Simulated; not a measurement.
Debugging an atomisation energy of AlH₅O, SMILES [OH2+][AlH3-] (unnamed code's Python interface).

The script, `run_tae.py`:
```python
"""Atomisation energy of AlH5O at the given geometry."""

from collections import Counter

import dft
from ase import Atoms


def energy_of(molecule, charge=0, unpaired=0):
    calc = molecule.basis(gaussian="cc-pVTZ").functional("pbe0", dispersion="d3bj")
    if charge:
        calc = calc.charge(charge)
    if unpaired:
        calc = calc.spin("collinear", total=unpaired)
    report = calc.run(threads=1).report
    if report["published_state_doubts"]:
        print("  doubts:", report["published_state_doubts"])
    return report["free_energy_ev"]


def main() -> None:
    atoms = Atoms(["O", "Al", "H", "H", "H", "H", "H"], positions=[
        [-0.3473, -1.1963, -0.1185],
        [0.0216, 0.6312, -0.1033],
        [-0.6207, -1.3738, 0.801],
        [0.5369, -1.5947, -0.3269],
        [0.4936, 1.0858, -1.5769],
        [-1.2588, 1.492, 0.3353],
        [1.236, 0.8878, 0.9436],
    ])
    molecule = dft.Crystal.molecule_from_ase(atoms)

    # unpaired electrons of the ground-state atoms
    unpaired = {"O": 2, "Al": 1, "H": 1}
    counts = Counter(site.symbol for site in molecule.cartesian_sites)
    atom_energy = {s: energy_of(dft.Crystal.molecule().atom(s, (0, 0, 0)), 0, unpaired[s]) for s in counts}
    whole = energy_of(molecule, 0, 0)
    for s, e in atom_energy.items():
        print(f"{s:2s} x{counts[s]}  {e:14.5f} eV")
    print(f"AlH5O: {whole:.5f} eV")
    split = sum(counts[s] * e for s, e in atom_energy.items()) - whole
    print(f"atomisation energy (no zero-point term): {split:.3f} eV, {split / sum(counts.values()):.3f} eV an atom")


if __name__ == "__main__":
    main()
```

Running `python run_tae.py` prints:
```text
Traceback (most recent call last):
  File "run_tae.py", line 46, in <module>
    main()
    ~~~~^^
  File "run_tae.py", line 36, in main
    atom_energy = {s: energy_of(dft.Crystal.molecule().atom(s, (0, 0, 0)), 0, unpaired[s]) for s in counts}
                      ~~~~~~~~~^^^^^^^^^^^^^^^^^^^^^^^^^^^^^^^^^^^^^^^^^^^^^^^^^^^^^^^^^^^^^^
  File "run_tae.py", line 10, in energy_of
    calc = molecule.basis(gaussian="cc-pVTZ").functional("pbe0", dispersion="d3bj")
           ^^^^^^^^^^^^^^
AttributeError: 'Crystal' object has no attribute 'basis'
```

Why does it end like this?

The fault: settings are called on the crystal, without .calculation(). The change:

```diff
--- before
+++ after
@@ -9,3 +9,3 @@
 def energy_of(molecule, charge=0, unpaired=0):
-    calc = molecule.basis(gaussian="cc-pVTZ").functional("pbe0", dispersion="d3bj")
+    calc = molecule.calculation().basis(gaussian="cc-pVTZ").functional("pbe0", dispersion="d3bj")
     if charge:
```

After the fix:

```console
$ python run_tae.py
O  x1     -2041.24218 eV
Al x1     -6592.01597 eV
H  x5       -13.63395 eV
AlH5O: -8720.54651 eV
atomisation energy (no zero-point term): 19.119 eV, 2.731 eV an atom
```

Total energies depend on the basis set; only differences at equal settings carry meaning. The geometry is a force-field or estimated start, not a minimum of this method, and the basis set is short of its limit. All parts are taken at fixed geometry, without zero-point energy. For Al to Cl the sets with a tight d function, cc-pV(X+d)Z, are usual. Run time: 2.7 s on 1 thread of Arm Neoverse V2 (shared host), peak memory 0.26 GiB.
